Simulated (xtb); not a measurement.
# GFN2-xTB run of TaH2ClO3 (SMILES [O]=[Ta]([OH])([OH])[Cl])

Aim: the vertical singlet–triplet gap of TaH2ClO3 at GFN2-xTB, from 2 runs. 

Program for the calculation: xtb 6.7.1.

8 further runs of the same task are left out: 2 that didn't finish, 6 set aside as unsound or not needed.

## (1) The system as given

TaH2ClO3: 7 atoms, total charge 0, spin state singlet. As SMILES, `[O]=[Ta]([OH])([OH])[Cl]`. The shape was relaxed beforehand at GFN2-xTB. This is one conformer, not always the lowest.

Bond lengths: O1–Ta2 1.710 Å, Ta2–O3 1.832 Å, Ta2–O4 1.832 Å, Ta2–Cl5 2.226 Å, O3–H6 0.958 Å, O4–H7 0.958 Å. Angles: O1–Ta2–O3 110.0°, O1–Ta2–O4 110.1°, O1–Ta2–Cl5 103.2°, O3–Ta2–O4 119.6°, O3–Ta2–Cl5 106.3°, O4–Ta2–Cl5 106.2°, Ta2–O3–H6 153.1°, Ta2–O4–H7 153.5°.

## (2) A single-point energy at GFN2-xTB

File xtb.inp:

```
$chrg 0
$spin 0
$end
```

File mol.coord:

```
$coord
     -1.758182289091     -3.095995001758      0.227523025405  o
     -0.460016030518     -0.138781486593      0.133509150705  ta
      2.059839270365      0.123531396767      2.493304648831  o
      0.161760556268      0.783669423882     -3.144164120675  o
     -3.589818232645      2.330901585681      1.473419459371  cl
      3.283247963447     -0.571661049961      3.633111858161  h
      0.418801103740      0.439644782894     -4.903272375566  h
$end
```

Run with:

```bash
xtb --sp --input xtb.inp -- mol.coord > out.txt
```

What it wrote (excerpt; [...] marks lines left out):

```text
* xtb version 6.7.1
[...]
          :  # basis functions                  34          :
[...]
          :  # electrons                        32          :
[...]
          :  Hamiltonian                  GFN2-xTB          :
[...]
          :  net charge                          0          :
          :  unpaired electrons                  0          :
[...]
   *** convergence criteria satisfied after 16 iterations ***
[...]
         ::                     SUMMARY                     ::
         :::::::::::::::::::::::::::::::::::::::::::::::::::::
         :: total energy             -19.818587038552 Eh    ::
         :: gradient norm              0.000407480717 Eh/a0 ::
         :: HOMO-LUMO gap              4.540303013583 eV    ::
         ::.................................................::
         :: SCC energy               -19.891754567511 Eh    ::
         :: -> isotropic ES            0.120321358853 Eh    ::
         :: -> anisotropic ES          0.000479150840 Eh    ::
         :: -> anisotropic XC         -0.003329963209 Eh    ::
         :: -> dispersion             -0.004451930306 Eh    ::
         :: repulsion energy           0.073167528959 Eh    ::
         :: add. restraining           0.000000000000 Eh    ::
         :: total charge              -0.000000000000 e     ::
         :::::::::::::::::::::::::::::::::::::::::::::::::::::
[...]
        16        2.0000           -0.4244283             -11.5493 (HOMO)
        17                         -0.2575752              -7.0090 (LUMO)
[...]
     #   Z          covCN         q      C6AA      α(0)
     1   8          0.722    -0.545    24.878     6.684
     2  73          2.928     1.213   260.664    35.209
     3   8          1.527    -0.577    24.719     6.706
     4   8          1.527    -0.577    24.718     6.706
     5  17          0.755    -0.203   105.323    15.698
     6   1          0.809     0.344     0.601     1.217
     7   1          0.809     0.344     0.601     1.217
[...]
     #   Z sym  total        # sym  WBO       # sym  WBO       # sym  WBO
 ---------------------------------------------------------------------------
     1   8      2.302 --     2      2.083
     2  73      5.543 --     1      2.083     5      1.139     4      1.123
                             3      1.123
     3   8      2.134 --     2      1.123     6      0.834
     4   8      2.135 --     2      1.123     7      0.834
     5  17      1.373 --     2      1.139
     6   1      0.881 --     3      0.834
     7   1      0.881 --     4      0.834
 ---------------------------------------------------------------------------
[...]
molecular dipole:
                 x           y           z       tot (Debye)
 q only:        1.121       0.479      -0.322
   full:        1.729       1.061      -0.460       5.287
molecular quadrupole (traceless):
[...]
          | TOTAL ENERGY              -19.818587038552 Eh   |
          | GRADIENT NORM               0.000407480717 Eh/α |
          | HOMO-LUMO GAP               4.540303013583 eV   |
           -------------------------------------------------
[...]
```

Standard error:

```text
normal termination of xtb
```

It took 0.022 s on 1 thread of Arm Neoverse V2, shared host.

## (3) The triplet at the same level

File mol.xyz:

```xyz
7

O     -0.93039000    -1.63833000     0.12040000
Ta    -0.24343000    -0.07344000     0.07065000
O      1.09002000     0.06537000     1.31940000
O      0.08560000     0.41470000    -1.66382000
Cl    -1.89965000     1.23346000     0.77970000
H      1.73742000    -0.30251000     1.92256000
H      0.22162000     0.23265000    -2.59470000
```

Run with:

```bash
xtb mol.xyz -c 0 -u 2 --gfn 2 > run.log
```

What it wrote (excerpt; [...] marks lines left out):

```text
* xtb version 6.7.1
[...]
          :  # basis functions                  34          :
[...]
          :  # electrons                        32          :
[...]
          :  Hamiltonian                  GFN2-xTB          :
[...]
          :  net charge                          0          :
          :  unpaired electrons                  2          :
[...]
   *** convergence criteria satisfied after 22 iterations ***
[...]
         ::                     SUMMARY                     ::
         :::::::::::::::::::::::::::::::::::::::::::::::::::::
         :: total energy             -19.630355282818 Eh    ::
         :: gradient norm              0.083516701178 Eh/a0 ::
         :: HOMO-LUMO gap              0.085184386588 eV    ::
         ::.................................................::
         :: SCC energy               -19.703522811780 Eh    ::
         :: -> isotropic ES            0.105642607415 Eh    ::
         :: -> anisotropic ES         -0.008618274506 Eh    ::
         :: -> anisotropic XC         -0.005889766380 Eh    ::
         :: -> dispersion             -0.004408928475 Eh    ::
         :: repulsion energy           0.073167528961 Eh    ::
         :: add. restraining           0.000000000000 Eh    ::
         :: total charge               0.000000000001 e     ::
         :::::::::::::::::::::::::::::::::::::::::::::::::::::
[...]
        17        0.8386           -0.2497492              -6.7960 (HOMO)
        18        0.1614           -0.2466187              -6.7108 (LUMO)
[...]
     #   Z          covCN         q      C6AA      α(0)
     1   8          0.722    -0.444    22.643     6.376
     2  73          2.928     0.942   283.219    36.701
     3   8          1.527    -0.567    24.479     6.674
     4   8          1.527    -0.566    24.475     6.673
     5  17          0.755    -0.048   100.452    15.331
     6   1          0.809     0.341     0.608     1.225
     7   1          0.809     0.341     0.608     1.224
[...]
molecular dipole:
                 x           y           z       tot (Debye)
 q only:        0.524       0.574      -0.112
   full:        1.149       0.499      -0.330       3.293
molecular quadrupole (traceless):
[...]
          | TOTAL ENERGY              -19.630355282818 Eh   |
          | GRADIENT NORM               0.083516701178 Eh/α |
          | HOMO-LUMO GAP               0.085184386588 eV   |
           -------------------------------------------------
[...]
```

Standard error:

```text
normal termination of xtb
```

It took 0.025 s on 1 thread of Arm Neoverse V2, shared host.

## (4) Results

Level: GFN2-xTB.

```
                                        quantity          value
                           singlet: total energy   -19.81859 Eh
                          singlet: dipole moment         5.29 D
                            singlet: HOMO energy      -11.55 eV
                            singlet: LUMO energy       -7.01 eV
                          singlet: HOMO–LUMO gap        4.54 eV
                      singlet: dispersion energy  -11.69 kJ/mol
         singlet: mean polarisability (D4 model)     73.4 bohr³
                           triplet: total energy   -19.63036 Eh
                          triplet: dipole moment         3.29 D
            triplet: HOMO energy (partly filled)       -6.80 eV
                            triplet: LUMO energy       -6.71 eV
                      triplet: dispersion energy  -11.58 kJ/mol
         triplet: mean polarisability (D4 model)     74.2 bohr³
vertical energy of the triplet above the singlet       5.122 eV
```

In words: The method runs without spin polarisation, so open shells lack the exchange term that lowers high spin: such gaps come out too high and can have the wrong sign. At this shape the triplet lies 5.12 eV (494 kJ/mol) above the singlet. Mulliken charges (singlet) run from -0.58 on O3 to +1.21 on Ta2.
